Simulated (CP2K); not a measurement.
**GFN2-xTB run of C2H4AlF2N (SMILES C/C=[N]/[Al]([F])[F])**

What is the energy change on altering one bond length of C2H4AlF2N at GFN2-xTB? 

The results are computed with CP2K 2026.2.

3 further runs of the same task are left out: 3 set aside as unsound or not needed.

## Step 1: The system as given

The species is C2H4AlF2N (10 atoms), meant as a singlet with charge 0. SMILES: `C/C=[N]/[Al]([F])[F]`. Geometry: a GFN2-xTB relaxation, a rough one for these elements and not checked as a minimum.

Bond lengths: C1–C2 1.489 Å, C2–N3 1.259 Å, N3–Al4 1.792 Å, Al4–F5 1.655 Å, Al4–F6 1.643 Å, C1–H7 1.086 Å, C1–H8 1.089 Å, C1–H9 1.090 Å, C2–H10 1.097 Å. Some angles: C1–C2–N3 121.3°, C2–N3–Al4 133.9°, N3–Al4–F5 124.9°, N3–Al4–F6 118.6°, F5–Al4–F6 116.5°, C1–C2–H10 114.5°, N3–C2–H10 124.2°, C2–C1–H7 110.7°, C2–C1–H8 109.4°, C2–C1–H9 109.3°.

## Step 2: Energy and gradient at GFN2-xTB

job.inp

```
&GLOBAL
  PROJECT job
  RUN_TYPE ENERGY_FORCE
  PRINT_LEVEL MEDIUM
&END GLOBAL

&FORCE_EVAL
  METHOD QS
  &DFT
    # Quickstep
    &QS
      METHOD XTB
      EPS_DEFAULT 1.0E-10
      &XTB
        GFN_TYPE TBLITE
        &TBLITE
          METHOD GFN2
        &END TBLITE
        CHECK_ATOMIC_CHARGES F
      &END XTB
    &END QS
    &POISSON
      PERIODIC NONE
      POISSON_SOLVER ANALYTIC
    &END POISSON
    &SCF
      SCF_GUESS ATOMIC
      EPS_SCF 1.0E-07
      MAX_SCF 150
      ADDED_MOS 8
      &DIAGONALIZATION
        ALGORITHM STANDARD
      &END DIAGONALIZATION
      &MIXING
        METHOD DIRECT_P_MIXING
        ALPHA 0.4
      &END MIXING
    &END SCF
    &PRINT
      &MOMENTS
        PERIODIC F
        REFERENCE COM
        MAX_MOMENT 1
      &END MOMENTS
      &MO ON
        ENERGIES T
        OCCUPATION_NUMBERS T
        NDIGITS 6
        &EACH
          QS_SCF 0
        &END EACH
        ADD_LAST NUMERIC
      &END MO
      &HIRSHFELD OFF
      &END HIRSHFELD
    &END PRINT
  &END DFT
  &SUBSYS
    # box in angstrom
    &CELL
      ABC 14.7 15.5 11.9
      PERIODIC NONE
    &END CELL
    &COORD
      C      0.859900    -1.633860    -0.072850
      C      0.511380    -0.188830    -0.164190
      N     -0.616440     0.236490     0.199290
      Al    -1.379020     1.857150     0.237520
      F     -0.661610     3.254950    -0.283110
      F     -2.906510     1.992800     0.826030
      H      0.033350    -2.202050     0.343320
      H      1.745180    -1.753940     0.549900
      H      1.105240    -2.009490    -1.065810
      H      1.308520     0.446780    -0.570100
    &END COORD
    &TOPOLOGY
      &CENTER_COORDINATES
      &END CENTER_COORDINATES
    &END TOPOLOGY
  &END SUBSYS
  &PRINT
    &FORCES ON
    &END FORCES
  &END PRINT
&END FORCE_EVAL
```

Run with:

```bash
OMP_NUM_THREADS=1 cp2k.psmp -i job.inp > job.out 2>&1
```

Standard output:

```text
CP2K| version string:                                       CP2K version 2026.2
[...]
 GLOBAL| Method name                                                        CP2K
[...]
 GLOBAL| Run type                                                   ENERGY_FORCE
[...]
                             - Atoms:                                         10
[...]
                             - Spherical basis functions:                     33
[...]
 Number of electrons:                                                         34
[...]
  *** SCF run converged in    17 steps ***
[...]
  Fermi energy:                                                -0.31415320914760
[...]
 TB_DIPOLE| Moment [Debye]          2.82075852      -3.50646485      -0.52973848
 TB_DIPOLE| Derivative [a.u.]       0.00000000       0.00000000       0.00000000
[...]
 ENERGY| Total FORCE_EVAL ( QS ) energy [hartree]            -19.936810415519414
 FORCES| Atomic forces [hartree/bohr]
 FORCES|   Atom     x               y               z               |f|
 FORCES|      1  1.06153728E-04  8.01709953E-06 -1.99540065E-04   2.26161724E-04
 FORCES|      2 -2.12887351E-05 -6.00049450E-05 -3.21899667E-04   3.28135946E-04
 FORCES|      3 -5.66480954E-05 -7.49661609E-05  2.69094105E-04   2.85027314E-04
 FORCES|      4 -2.93410450E-04 -2.09611906E-04  7.37047375E-05   3.68047866E-04
 FORCES|      5  1.79132546E-05  2.93073303E-04 -3.26406951E-06   2.93638382E-04
 FORCES|      6  3.51195316E-04 -4.21585973E-05 -1.54561700E-04   3.86011420E-04
 FORCES|      7 -9.04741827E-05 -9.25005405E-05  5.06029898E-05   1.38933762E-04
 FORCES|      8 -1.70798577E-05 -2.57641822E-06  4.03741499E-05   4.39139096E-05
 FORCES|      9 -7.14919403E-05  1.58210333E-04  2.37764427E-04   2.94403685E-04
 FORCES|     10  7.51309623E-05  2.25178334E-05  7.72509218E-06   7.88123808E-05
 FORCES| Sum     2.86093848E-17  7.37325240E-17 -1.26397645E-16
 FORCES| Total atomic force                                       1.49101799E-16
[...]
```

Run time: 0.22 s. Hardware: 1 thread of Arm Neoverse V2, shared host.

## Step 3: The distorted shape at the same level

run.inp

```
&global
   project run
   run_type ENERGY_FORCE
   print_level MEDIUM
&end global

&force_eval
   method QS
   &dft
      charge 0
      multiplicity 1
      # Quickstep
      &qs
         method XTB
         eps_default 1.0E-10
         &xtb
            gfn_type TBLITE
            &tblite
               method GFN2
            &end tblite
            check_atomic_charges F
         &end xtb
      &end qs
      # no periodic images
      &poisson
         periodic NONE
         poisson_solver ANALYTIC
      &end poisson
      # SCF settings
      &scf
         scf_guess ATOMIC
         eps_scf 1.0E-07
         max_scf 150
         added_mos 8
         &diagonalization
            algorithm STANDARD
         &end diagonalization
         &mixing
            method DIRECT_P_MIXING
            alpha 0.4
         &end mixing
      &end scf
      # extra output
      &print
         &moments
            periodic F
            reference COM
            max_moment 1
         &end moments
         &mo ON
            energies T
            occupation_numbers T
            ndigits 6
            &each
               qs_scf 0
            &end each
            add_last NUMERIC
         &end mo
         &hirshfeld OFF
         &end hirshfeld
      &end print
   &end dft
   &subsys
      &cell
         abc [angstrom] 14.7 15.5 11.9
         periodic NONE
      &end cell
      &coord
         C      0.700494    -1.760965     0.008321
         C      0.351974    -0.315935    -0.083019
         N     -0.775846     0.109385     0.280461
         Al    -1.538426     1.730045     0.318691
         F     -0.821016     3.127845    -0.201939
         F     -3.065916     1.865695     0.907201
         H     -0.126056    -2.329155     0.424491
         H      1.585774    -1.881045     0.631071
         H      0.945834    -2.136595    -0.984639
         H      1.308520     0.446780    -0.570100
      &end coord
      &topology
         &center_coordinates
         &end center_coordinates
      &end topology
   &end subsys
   &print
      &forces ON
      &end forces
   &end print
&end force_eval
```

Run with:

```bash
OMP_NUM_THREADS=1 cp2k.psmp run.inp > run.out
```

Standard output:

```text
CP2K| version string:                                       CP2K version 2026.2
[...]
 GLOBAL| Method name                                                        CP2K
[...]
 GLOBAL| Run type                                                   ENERGY_FORCE
[...]
                             - Atoms:                                         10
[...]
                             - Spherical basis functions:                     33
[...]
 Number of electrons:                                                         34
[...]
  *** SCF run converged in    17 steps ***
[...]
  Fermi energy:                                                -0.31454141108145
[...]
 TB_DIPOLE| Moment [Debye]          2.52382085      -3.63075534      -0.39657558
 TB_DIPOLE| Derivative [a.u.]       0.00000000       0.00000000       0.00000000
[...]
 ENERGY| Total FORCE_EVAL ( QS ) energy [hartree]            -19.921173804105280
 FORCES| Atomic forces [hartree/bohr]
 FORCES|   Atom     x               y               z               |f|
 FORCES|      1  3.91174809E-03  5.76103185E-03 -2.56222095E-03   7.41998904E-03
 FORCES|      2  2.45511470E-02  2.99903444E-02 -1.44947181E-02   4.13796620E-02
 FORCES|      3  1.49205964E-02 -2.25887885E-03 -5.11146203E-03   1.59327893E-02
 FORCES|      4 -2.52801570E-04  1.50491738E-03 -2.17642231E-04   1.54144513E-03
 FORCES|      5 -3.42484858E-04 -5.47012142E-04  2.83569499E-04   7.04932494E-04
 FORCES|      6  4.82083934E-04 -1.24799027E-04 -1.98052128E-04   5.35914510E-04
 FORCES|      7 -6.16395965E-04  9.28326203E-04  1.04188744E-04   1.11919115E-03
 FORCES|      8  5.70330638E-05 -4.41367878E-05 -2.21843314E-05   7.54517791E-05
 FORCES|      9  2.95658449E-05  1.46679584E-04  2.39619008E-04   2.82500104E-04
 FORCES|     10 -4.27404919E-02 -3.53564727E-02  2.19789025E-02   5.96649140E-02
 FORCES| Sum    -1.80411242E-16 -2.35922393E-16 -3.12250226E-17
 FORCES| Total atomic force                                       2.98634548E-16
[...]
```

Run time: 0.22 s. Hardware: 1 thread of Arm Neoverse V2, shared host.

## Step 4: Summary of results

At GFN2-xTB:

| quantity | value |
| --- | --- |
| first shape: total energy | -19.93681 Eh |
| first shape: dipole moment (from atomic charges alone) | 4.53 D |
| first shape: HOMO energy | -10.57 eV |
| first shape: LUMO energy | -7.67 eV |
| first shape: HOMO–LUMO gap | 2.90 eV |
| first shape: largest force on an atom | 0.020 eV/Å |
| distorted shape: total energy | -19.92117 Eh |
| distorted shape: dipole moment (from atomic charges alone) | 4.44 D |
| distorted shape: HOMO energy | -10.66 eV |
| distorted shape: LUMO energy | -7.68 eV |
| distorted shape: HOMO–LUMO gap | 2.97 eV |
| distorted shape: largest force on an atom | 3.068 eV/Å |
| energy change with the C2–H10 bond stretched from 1.097 to 1.317 Å | 0.425 eV |

**Reading.** With the C2–H10 bond stretched from 1.097 to 1.317 Å the energy rises by 0.43 eV (9.8 kcal/mol). The dipole (first shape) comes from point charges on the atoms alone, without atomic dipoles, so it is partial. The dipole (distorted shape) comes from point charges on the atoms alone, without atomic dipoles, so it is partial.
